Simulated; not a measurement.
# interstitial H in Be: molecular dynamics, part 2 of 2

The plan is to see whether the interstitial stays in its void or moves on. The start is relaxed first. Runs: 240 steps of 0.5 fs under a Langevin thermostat at 600 K; 300 steps of 0.75 fs at constant energy, with velocities drawn for 840 K. The host cell (hcp) has 16 atoms; the extra atom is the last.

DFT LDA, plane waves, PAW, scalar-relativistic, no spin polarisation. The steps go on from the part before.

## 6. Frames from the trajectory

Extended XYZ, with forces in eV/Å:

```xyz
17
Lattice="-2.290 -3.966 0.000 3.435 -1.983 0.000 0.000 0.000 7.177" Properties=species:S:1:pos:R:3:forces:R:3 pbc="T T T" time_fs=20.0 T=152 dE=1.0395
Be    0.033   -3.872   -0.046   -0.215   -0.530    0.252
Be    0.008   -2.514    1.668   -0.113   -0.425    0.824
Be    0.157   -4.018    3.379   -0.594    0.251    0.416
Be   -0.089   -2.688    5.205    0.802    0.318    1.297
Be   -1.216   -2.036    0.046    0.486    0.665   -0.283
Be    2.120   -2.635    1.863    0.794   -0.246   -0.496
Be   -1.161   -1.932    3.638   -0.113    0.199   -0.582
Be    2.285   -2.610    5.485   -0.217   -0.226   -0.463
Be    1.064   -1.953    0.085    0.679   -0.220   -0.996
Be    1.223   -0.671    1.730   -0.034   -0.115    0.465
Be    1.077   -1.964    3.599    0.549   -0.258   -0.115
Be    1.125   -0.694    5.512    0.177   -0.306   -0.511
Be    0.033   -0.077    0.014   -0.478    0.608    0.365
Be    1.398   -4.723    1.807   -1.262    0.027   -0.061
Be    0.017   -0.115    3.493   -0.351    0.668    0.329
Be    1.162   -4.522    5.433   -0.142   -0.767   -0.186
H    -1.113   -3.600    4.492    0.031    0.356   -0.254
17
Lattice="-2.290 -3.966 0.000 3.435 -1.983 0.000 0.000 0.000 7.177" Properties=species:S:1:pos:R:3:forces:R:3 pbc="T T T" time_fs=40.0 T=394 dE=0.6382
Be   -0.006   -3.936   -0.051   -0.281   -0.188    0.262
Be    0.046   -2.662    1.822   -0.227    0.259   -0.550
Be    0.131   -4.029    3.364   -0.630    0.166    1.390
Be    0.069   -2.616    5.444   -0.428   -0.442   -0.624
Be   -1.185   -1.927   -0.010    0.156   -0.635    0.185
Be    2.227   -2.674    1.752    0.257    0.013    0.390
Be   -1.235   -1.950    3.606    0.775   -0.141   -0.416
Be    2.253   -2.706    5.390    0.186    0.430    0.081
Be    1.122   -2.036   -0.092    0.175    0.482    1.104
Be    1.294   -0.692    1.789   -0.898   -0.291   -0.626
Be    1.174   -2.030    3.584   -0.230    0.322   -0.215
Be    1.166   -0.768    5.349    0.125    0.402    0.156
Be   -0.136    0.021    0.111    0.772   -0.255   -0.841
Be    1.232   -4.732    1.774    0.060    0.354   -0.077
Be   -0.052    0.010    3.619    0.140   -0.497   -0.291
Be    1.146   -4.706    5.430   -0.136    0.309    0.005
H    -1.208   -3.255    4.488    0.185   -0.289    0.067
17
Lattice="-2.290 -3.966 0.000 3.435 -1.983 0.000 0.000 0.000 7.177" Properties=species:S:1:pos:R:3:forces:R:3 pbc="T T T" time_fs=60.0 T=453 dE=0.8131
Be   -0.097   -4.018    0.099    0.582    0.224   -0.479
Be    0.077   -2.829    1.840   -0.249    0.708    0.051
Be   -0.047   -3.929    3.736    0.993   -0.434   -1.333
Be    0.179   -2.693    5.537   -0.296   -0.133   -0.443
Be   -1.039   -2.023    0.005   -0.346   -0.093    0.085
Be    2.349   -2.751    1.814   -0.196    0.238   -0.434
Be   -1.105   -2.065    3.496   -0.092    0.640    0.311
Be    2.384   -2.784    5.371   -0.219    0.347    0.154
Be    1.242   -2.034    0.074   -0.172   -0.555   -0.749
Be    1.108   -0.825    1.675    0.191    0.798    1.072
Be    1.207   -1.983    3.531   -0.257   -0.466    0.406
Be    1.259   -0.699    5.308   -0.710   -0.830    1.181
Be   -0.024   -0.012   -0.036    0.294   -0.539    0.449
Be    1.148   -4.656    1.718    0.253   -0.550    0.354
Be   -0.058    0.011    3.556    0.337   -0.411   -0.068
Be    1.139   -4.765    5.478   -0.140    1.002   -0.241
H    -1.160   -3.279    4.540    0.027    0.055   -0.315
17
Lattice="-2.290 -3.966 0.000 3.435 -1.983 0.000 0.000 0.000 7.177" Properties=species:S:1:pos:R:3:forces:R:3 pbc="T T T" time_fs=80.0 T=404 dE=0.9885
Be    0.051   -4.022    0.188   -0.162   -0.657   -0.627
Be    0.041   -2.767    1.821    0.441    0.010    0.372
Be    0.078   -3.953    3.729   -0.610   -0.685   -0.598
Be    0.128   -2.776    5.475   -0.154    0.549    0.407
Be   -1.023   -2.163    0.122   -0.188    0.510   -0.841
Be    2.364   -2.681    1.763    0.023   -0.390    0.316
Be   -0.976   -1.998    3.486   -0.510   -0.455    0.720
Be    2.456   -2.748    5.416   -0.366   -0.029   -0.118
Be    1.300   -2.216    0.110   -0.351    0.614   -0.588
Be    1.069   -0.721    1.825    1.105   -0.397   -0.038
Be    1.201   -2.096    3.614    0.317    0.140    0.203
Be    1.206   -0.863    5.604    1.185    0.127   -1.297
Be    0.177   -0.228   -0.087   -1.105    0.993    1.297
Be    1.186   -4.746    1.798    0.019    0.117   -0.068
Be    0.005   -0.136    3.496   -0.258    0.182    0.102
Be    1.187   -4.535    5.478    0.121   -1.204    0.093
H    -1.343   -3.362    4.194    0.492    0.574    0.667
17
Lattice="-2.290 -3.966 0.000 3.435 -1.983 0.000 0.000 0.000 7.177" Properties=species:S:1:pos:R:3:forces:R:3 pbc="T T T" time_fs=100.0 T=367 dE=1.1124
Be    0.204   -4.213    0.057   -0.872    0.654    0.387
Be    0.116   -2.645    1.888   -0.363   -0.471   -0.275
Be    0.095   -4.212    3.581    0.472    0.616    0.738
Be    0.022   -2.692    5.457    1.143   -0.100    0.415
Be   -1.066   -2.124    0.031    0.175   -0.062    0.692
Be    2.273   -2.735    1.791    0.274   -0.314    0.688
Be   -1.096   -2.003    3.627    0.087   -0.520   -0.123
Be    2.380   -2.684    5.474    0.450   -0.556    0.015
Be    1.217   -2.231   -0.019    0.052    0.686    0.928
Be    1.411   -0.747    1.942   -1.234   -0.504   -0.799
Be    1.238   -2.172    3.727   -0.035    0.646   -0.561
Be    1.423   -0.891    5.535   -1.120    0.616   -0.397
Be    0.030   -0.196    0.259    0.828   -0.045   -1.426
Be    1.219   -4.811    1.835    0.790    0.420    0.358
Be    0.078   -0.166    3.638    0.019   -0.164    0.113
Be    1.256   -4.635    5.460   -0.302   -0.269    0.033
H    -1.050   -3.185    4.705   -0.363   -0.631   -0.785
17
Lattice="-2.290 -3.966 0.000 3.435 -1.983 0.000 0.000 0.000 7.177" Properties=species:S:1:pos:R:3:forces:R:3 pbc="T T T" time_fs=120.0 T=522 dE=0.9691
Be    0.071   -4.177    0.043    0.450    0.508    0.146
Be    0.159   -2.770    1.882   -0.189   -0.301   -0.036
Be    0.215   -4.249    3.646    0.100    0.433   -0.652
Be    0.131   -2.689    5.481   -0.030   -0.187   -0.002
Be   -1.036   -2.051    0.115   -0.088   -0.480    0.071
Be    2.370   -2.881    2.023    0.479    0.826   -0.857
Be   -1.128   -2.082    3.673    0.684    0.227    0.599
Be    2.314   -2.775    5.592    0.418    0.020   -0.641
Be    1.216   -2.111    0.121    0.338   -0.157   -0.268
Be    1.402   -0.945    1.800   -0.356    0.883    0.273
Be    1.249   -2.057    3.617   -0.023   -0.648    0.398
Be    1.329   -0.740    5.366   -0.253   -0.899    0.714
Be    0.127   -0.106    0.125   -0.102   -0.312    0.239
Be    1.431   -4.720    1.953   -0.970   -0.997   -0.921
Be    0.040   -0.212    3.746   -0.083   -0.035   -0.605
Be    1.286   -4.861    5.454   -0.127    0.804    0.645
H    -0.906   -3.592    4.270   -0.247    0.315    0.897
```

Reading of run 1. Against a set 600 K the second half averages 460 K with a spread of 53 K (in equilibrium 17 atoms would scatter by about 119 K, over a far longer run); 54 meV/atom has gone into potential energy, and a thermostat that acts over some 200 fs has not made it up in 120 fs. The farthest move is 0.48 Å, against a mean nearest distance of 2.2 Å at the start: no atom has changed site so far. The interstitial H17 strays up to 0.48 Å from where this run began and ends 0.37 Å from it (the host's drift taken out), so it has kept its site.

## 7. Run 2

300 steps of 0.75 fs at constant energy, with velocities drawn for 840 K, starting from the last frame of an earlier run, with new velocities.

File input.yaml:

```yaml
crystal:
  lattice:
    - [-2.29, -3.966396, 0.0]
    - [3.435, -1.983198, 0.0]
    - [0.0, 0.0, 7.17686]
  atoms:
    - { symbol: Be, position: [0.78203574, 0.54215674, 0.00600457] }
    - { symbol: Be, position: [0.50640597, 0.38373585, 0.26220372] }
    - { symbol: Be, position: [0.77994462, 0.58270557, 0.50808513] }
    - { symbol: Be, position: [0.49424061, 0.36768155, 0.76367619] }
    - { symbol: Be, position: [0.5010191, 0.03239825, 0.0160835] }
    - { symbol: Be, position: [0.28612674, 0.88069139, 0.28193553] }
    - { symbol: Be, position: [0.5167549, 0.01617856, 0.51170738] }
    - { symbol: Be, position: [0.27205722, 0.85496977, 0.77920208] }
    - { symbol: Be, position: [0.26642748, 0.53156282, 0.01680513] }
    - { symbol: Be, position: [0.02572467, 0.42524161, 0.25085369] }
    - { symbol: Be, position: [0.25249477, 0.53203967, 0.5040078] }
    - { symbol: Be, position: [-0.00522557, 0.38350135, 0.74767686] }
    - { symbol: Be, position: [0.00618972, 0.04115959, 0.01743631] }
    - { symbol: Be, position: [0.73635483, 0.90744314, 0.2721437] }
    - { symbol: Be, position: [0.03584758, 0.03542119, 0.52194228] }
    - { symbol: Be, position: [0.77877093, 0.89347006, 0.75991991] }
    - { symbol: H, position: [0.77814836, 0.25491754, 0.59500206] }
basis:
  ecutwfc: 420.0
kpoints:
  mp_grid: { grid: [3, 3, 2] }
hamiltonian:
  xc: lda
scf:
  occupations: { method: fermi_dirac, width: 0.1 }
  lower_state_search: "off"
md:
  timestep: 0.75
  n_steps: 300
  ensemble: nve
  temperature: 840.0
  initial_velocities: maxwell_boltzmann
  seed: 715064
```

Started as:

```console
> dft run input.yaml --threads 1 --pin off --max-ram 3072MiB --backend cpu --events-out ev --progress --plain --runs-dir out
```

Standard output, cut to the lines that bear on the results:

```text
Warning: md: disabling space-group detection — thermal motion breaks the input geometry's symmetry, so no spatial operation reduces the k-mesh or symmetrises the density; time reversal is kept, so that k and −k are solved as one point where they differ and the mesh holds both, and exact [...]
Warning: RAYON_NUM_THREADS=1 ignored (pool sized by the plan → 1); use --threads N
[...]
Pseudopotentials: kind: paw
Pseudopotential: Be, paw, valence charge 2, recommended cutoff 420 eV (normal), Be.paw
Pseudopotential: H, paw, valence charge 1, recommended cutoff 420 eV (normal), H.paw
[...]
md step    16: t =    12.00 fs  T =   598.5 K  F+E_penalty+E_count = -1424.04048355 eV  E_kin = 1.237794 eV  conserved = -1422.80268935 eV  (3 SCF iters)
[...]
md step    24: t =    18.00 fs  T =   505.1 K  F+E_penalty+E_count = -1423.84705066 eV  E_kin = 1.044667 eV  conserved = -1422.80238404 eV  (3 SCF iters)
[...]
md step    30: t =    22.50 fs  T =   544.1 K  F+E_penalty+E_count = -1423.92775907 eV  E_kin = 1.125374 eV  conserved = -1422.80238541 eV  (5 SCF iters)
md step    31: t =    23.25 fs  T =   562.1 K  F+E_penalty+E_count = -1423.96490521 eV  E_kin = 1.162453 eV  conserved = -1422.80245213 eV  (3 SCF iters)
```

## 8. The output, continued: dynamics from the last frame of the run before

The log, continued, cut to the lines that bear on the results:

```text
md step    32: t =    24.00 fs  T =   582.3 K  F+E_penalty+E_count = -1424.00687770 eV  E_kin = 1.204344 eV  conserved = -1422.80253376 eV  (3 SCF iters)
[...]
md step    48: t =    36.00 fs  T =   685.3 K  F+E_penalty+E_count = -1424.22004050 eV  E_kin = 1.417305 eV  conserved = -1422.80273537 eV  (3 SCF iters)
[...]
  atom   4  Be    -0.11409012     1.13293169     0.47642693
  atom   5  Be    -1.21179235    -0.45799726    -0.79263543
  atom   6  Be    -0.42595075    -0.34686619     1.16847747
  atom   7  Be    -0.14680561     0.11483014    -0.56877728
  atom   8  Be    -0.61613340     0.60012802     0.81704510
[...]
--- MD trajectory: 300 steps, t = 0.0 → 225.0 fs ---
  final state: T = 633.6 K   F+E_penalty+E_count = -1424.11322184 eV   E_kin = 1.310488 eV
  conserved energy: peak-to-peak 1.978e-3 eV (1.164e-4 eV/atom) over 225.0 fs
```

It took 9.2 min on 1 thread of Arm Neoverse V1, shared host; peak memory 0.32 GiB.

## 9. What the atoms did

The trajectory, every 16 steps (energies from step 0); msd is the mean square displacement from the start, the centre of mass held:

```csv
time (fs),T (K),potential energy change (meV/atom),total energy change (meV/atom),msd H (Å²),msd Be (Å²)
0.0,840,0.0,0.00,0.000,0.000
12.0,599,29.4,0.02,0.082,0.026
24.0,582,31.4,0.03,0.298,0.060
36.0,685,18.8,0.02,0.069,0.072
48.0,607,28.4,0.04,0.330,0.060
60.0,743,11.8,0.02,0.322,0.032
72.0,680,19.4,-0.02,0.215,0.025
84.0,513,39.8,0.03,0.173,0.031
96.0,878,-4.6,-0.02,0.095,0.026
108.0,616,27.2,0.02,0.217,0.044
120.0,559,34.2,0.02,0.105,0.056
132.0,797,5.3,-0.01,0.393,0.050
144.0,530,37.8,0.03,0.390,0.053
156.0,719,14.7,0.01,0.208,0.042
168.0,664,21.4,0.02,0.224,0.036
180.0,550,35.3,0.03,0.232,0.037
192.0,764,9.3,0.01,0.258,0.027
204.0,717,15.0,0.01,0.122,0.034
216.0,590,30.4,0.01,0.129,0.047
225.0,634,25.1,0.02,0.121,0.049
```

time (fs), T (K) and a bar:
```
      0.0        840 ###########################
      9.8        649 #############
     19.5        504 ##
     29.2        727 ###################
     39.0        643 #############
     48.8        612 ##########
     58.5        749 ####################
     68.2        724 ##################
     78.0        503 ##
     87.8        616 ###########
     97.5        884 ##############################
    107.2        640 ############
    117.8        502 ##
    127.5        739 ###################
    137.2        726 ###################
    147.0        470 
    156.8        755 #####################
    166.5        754 #####################
    176.2        517 ###
    186.0        668 ##############
    195.8        793 #######################
    205.5        685 ################
    215.2        585 ########
    225.0        634 ############
```

Maxima of the velocity power spectrum (cm⁻¹, relative height; resolution about 300 cm⁻¹): 520 (100).

## 10. Snapshots as a file

Extended XYZ, with forces in eV/Å:

```xyz
17
Lattice="-2.290 -3.966 0.000 3.435 -1.983 0.000 0.000 0.000 7.177" Properties=species:S:1:pos:R:3:forces:R:3 pbc="T T T" time_fs=37.5 T=660 dE=0.3734
Be    0.085   -3.986    0.104    0.073   -0.865    0.033
Be    0.000   -2.831    1.892    0.966    0.472   -0.708
Be   -0.021   -4.029    3.584    1.145   -0.855    0.605
Be    0.231   -2.966    5.484    0.026    1.333    0.087
Be   -0.997   -2.173    0.102    0.247    0.800   -0.311
Be    2.480   -2.736    1.816   -0.348   -0.661    0.511
Be   -0.924   -2.172    3.619   -0.313    0.964    0.155
Be    2.497   -2.754    5.463   -0.146   -0.506    0.243
Be    1.430   -2.175    0.082   -0.612   -0.129    0.862
Be    1.180   -0.689    1.992    0.073   -0.864   -0.751
Be    1.328   -2.264    3.630   -0.402    0.522    0.320
Be    1.246   -0.991    5.715    0.307    0.808   -1.463
Be    0.244   -0.104    0.119   -0.984   -0.494   -0.052
Be    1.066   -4.784    1.756    0.898    0.341    0.752
Be    0.087   -0.037    3.708   -0.962   -1.041   -0.847
Be    1.265   -4.748    5.561   -0.172   -0.425   -0.388
H    -1.113   -3.469    4.352    0.203    0.600    0.951
17
Lattice="-2.290 -3.966 0.000 3.435 -1.983 0.000 0.000 0.000 7.177" Properties=species:S:1:pos:R:3:forces:R:3 pbc="T T T" time_fs=75.0 T=585 dE=0.5269
Be    0.095   -4.165    0.148    0.038    0.226   -0.301
Be    0.180   -2.965    1.857    0.209    0.973    0.976
Be    0.305   -4.123    3.708   -1.623   -0.326   -0.590
Be    0.160   -2.639    5.585    0.144   -0.410   -0.095
Be   -1.066   -2.138    0.049   -0.075    0.038    0.470
Be    2.415   -2.850    1.812   -0.054   -0.002    0.590
Be   -1.225   -1.966    3.692    1.532   -0.233   -0.538
Be    2.414   -2.802    5.436   -0.164    0.452    0.231
Be    1.203   -2.100    0.248    0.057   -0.380   -1.048
Be    1.303   -0.890    1.868    0.041    0.279    0.265
Be    1.258   -2.016    3.815    0.398   -0.846   -1.284
Be    1.310   -0.674    5.293   -0.475   -1.275    2.173
Be   -0.072   -0.186    0.120    1.355    0.308   -0.504
Be    1.510   -4.849    1.931   -1.265   -0.184   -0.609
Be    0.107   -0.319    3.550   -0.341    1.066    0.537
Be    1.254   -4.760    5.477    0.273   -0.300    0.371
H    -0.703   -3.433    4.706   -0.049    0.613   -0.645
17
Lattice="-2.290 -3.966 0.000 3.435 -1.983 0.000 0.000 0.000 7.177" Properties=species:S:1:pos:R:3:forces:R:3 pbc="T T T" time_fs=112.5 T=503 dE=0.6979
Be    0.114   -4.010    0.079    0.092   -0.637    0.223
Be    0.221   -2.573    1.767   -0.736   -2.049    0.512
Be   -0.045   -4.209    3.692    1.203    0.173   -0.392
Be    0.192   -2.866    5.428    0.312    0.569    0.607
Be   -0.987   -2.061    0.186   -0.148   -0.358   -0.801
Be    2.447   -2.788    1.903    0.006    0.188   -0.101
Be   -0.820   -2.219    3.605   -1.164    0.925    0.233
Be    2.333   -2.701    5.628    1.073   -0.717   -0.892
Be    1.287   -2.209    0.107    0.208    0.610    0.001
Be    1.265   -0.850    1.789    0.169    0.741    1.004
Be    1.285   -2.259    3.526    0.087    0.140    1.034
Be    1.179   -1.000    5.645    0.025    1.020   -1.155
Be    0.302   -0.113    0.145   -1.578    0.109   -0.098
Be    1.075   -4.752    1.875    1.544    0.137    0.058
Be    0.049   -0.044    3.759   -0.172   -1.076   -0.647
Be    1.281   -4.783    5.458   -0.173    0.236    0.715
H    -0.901   -3.488    4.678   -0.751   -0.010   -0.301
17
Lattice="-2.290 -3.966 0.000 3.435 -1.983 0.000 0.000 0.000 7.177" Properties=species:S:1:pos:R:3:forces:R:3 pbc="T T T" time_fs=150.0 T=481 dE=0.7426
Be    0.029   -4.152    0.090    0.459    0.714    0.963
Be    0.043   -2.942    2.087    1.129    1.676   -1.672
Be    0.194   -4.009    3.657   -0.632   -1.000    1.281
Be    0.280   -2.765    5.636   -0.152   -0.714   -0.857
Be   -0.999   -2.219   -0.014   -0.214    0.813    0.613
Be    2.393   -2.771    1.813   -0.007   -0.134   -0.226
Be   -1.107   -1.994    3.581    0.565   -0.990    0.120
Be    2.592   -2.955    5.334   -0.889    0.629    1.202
Be    1.250   -2.029    0.066    0.054   -0.746    0.877
Be    1.245   -0.751    2.045    0.323   -0.981   -1.522
Be    1.279   -2.131    3.814   -0.068    0.201   -0.650
Be    1.395   -0.733    5.455   -0.868   -0.467    0.323
Be   -0.009   -0.101    0.020    0.678   -0.788    0.626
Be    1.416   -4.773    1.839   -1.219   -0.132   -0.123
Be    0.068   -0.276    3.571   -0.106    0.835    0.444
Be    1.163   -4.850    5.624    0.577    0.784   -1.519
H    -1.404   -3.402    4.439    0.370    0.300    0.120
17
Lattice="-2.290 -3.966 0.000 3.435 -1.983 0.000 0.000 0.000 7.177" Properties=species:S:1:pos:R:3:forces:R:3 pbc="T T T" time_fs=187.5 T=697 dE=0.2962
Be    0.205   -4.086    0.253   -0.625   -0.262   -1.378
Be    0.150   -2.682    1.848   -0.088   -0.683    0.448
Be    0.177   -4.255    3.643   -0.112    1.148    0.207
Be    0.098   -2.626    5.565   -0.258   -1.082   -0.527
Be   -1.121   -2.132    0.069    0.748   -0.038    0.343
Be    2.432   -2.830    1.917   -0.350    0.228   -0.530
Be   -1.027   -2.089    3.601    0.060   -0.040    0.355
Be    2.238   -2.644    5.626    1.341   -1.294   -1.248
Be    1.265   -2.246    0.085   -0.245    1.123    1.117
Be    1.433   -0.827    1.858   -0.894   -0.255    0.291
Be    1.266   -2.152    3.641   -0.177   -0.187    0.197
Be    1.173   -0.998    5.543    0.570    1.695   -0.045
Be    0.192   -0.144    0.164   -0.458   -0.246   -0.453
Be    1.305   -4.868    1.836    0.529    0.624    0.121
Be    0.073   -0.091    3.542    0.201   -0.760    0.662
Be    1.351   -4.730    5.405   -0.563   -0.430    0.459
H    -1.235   -3.836    4.635    0.320    0.459   -0.018
17
Lattice="-2.290 -3.966 0.000 3.435 -1.983 0.000 0.000 0.000 7.177" Properties=species:S:1:pos:R:3:forces:R:3 pbc="T T T" time_fs=225.0 T=634 dE=0.4271
Be   -0.059   -4.028    0.048    0.887   -0.341    0.528
Be    0.198   -2.848    1.818   -0.407    0.018    0.798
Be    0.061   -4.132    3.668    0.570    0.159   -0.763
Be    0.324   -2.957    5.440   -0.114    1.133    0.476
Be   -0.869   -2.053    0.196   -1.212   -0.458   -0.793
Be    2.402   -2.678    1.757   -0.426   -0.347    1.169
Be   -0.923   -2.124    3.697   -0.147    0.115   -0.569
Be    2.579   -2.977    5.431   -0.616    0.600    0.817
Be    1.194   -2.040    0.167    0.826   -0.698   -1.075
Be    1.039   -0.870    1.854    1.114    0.648    0.340
Be    1.358   -2.130    3.742   -0.506   -0.378   -0.326
Be    1.337   -0.704    5.435   -0.580   -1.283    0.672
Be    0.110   -0.138    0.099   -0.323    0.352    0.030
Be    1.239   -4.726    1.924    0.314   -0.434   -0.250
Be    0.061   -0.160    3.781   -0.314   -0.332   -1.519
Be    1.153   -4.872    5.559    0.419    0.578    0.059
H    -1.180   -3.518    4.470    0.516    0.668    0.406
```

Reading of run 2. The temperature starts at 840 K and averages 651 K in the second half, where it ranges from 465 to 895 K. The total energy strays from its start by at most 0.07 meV/atom, under 0.1 % of the mean kinetic energy, so a step of 0.75 fs is short enough over this time. The interstitial H17 strays up to 0.67 Å from where this run began and ends 0.35 Å from it (the host's drift taken out), so it has kept its site.

## 11. Results

This closing draws on all 2 parts.

| quantity | value |
| --- | --- |
| relaxation of the start | 2 moves, 0.106 eV lower |
| run 1: length | 240 steps of 0.5 fs |
| run 1: temperature, first and last step | 565 and 522 K |
| run 1: temperature, second half | mean 460 K, from 364 to 566 K |
| run 1: potential energy, second half | +54 meV/atom from this run's first step |
| run 1: mean square displacement, second half | H 0.092, Be 0.017 Å² |
| run 2: length | 300 steps of 0.75 fs |
| run 2: temperature, first and last step | 840 and 634 K |
| run 2: temperature, second half | mean 651 K, from 465 to 895 K |
| run 2: potential energy, second half | +23 meV/atom from this run's first step |
| run 2: largest change of the total energy | 0.07 meV/atom |
| run 2: mean square displacement, second half | H 0.226, Be 0.043 Å² |

What this shows: Mean temperatures of the second halves: 460 K, 651 K. In the last run: the interstitial H17 strays up to 0.67 Å from where this run began and ends 0.35 Å from it (the host's drift taken out), so it has kept its site. Averages from a run of 225 fs with 17 atoms are rough. The nuclei move classically, without zero-point motion, which matters most for hydrogen. The cell holds an odd number of electrons and spin is off, so an unpaired electron is smeared over both spins.
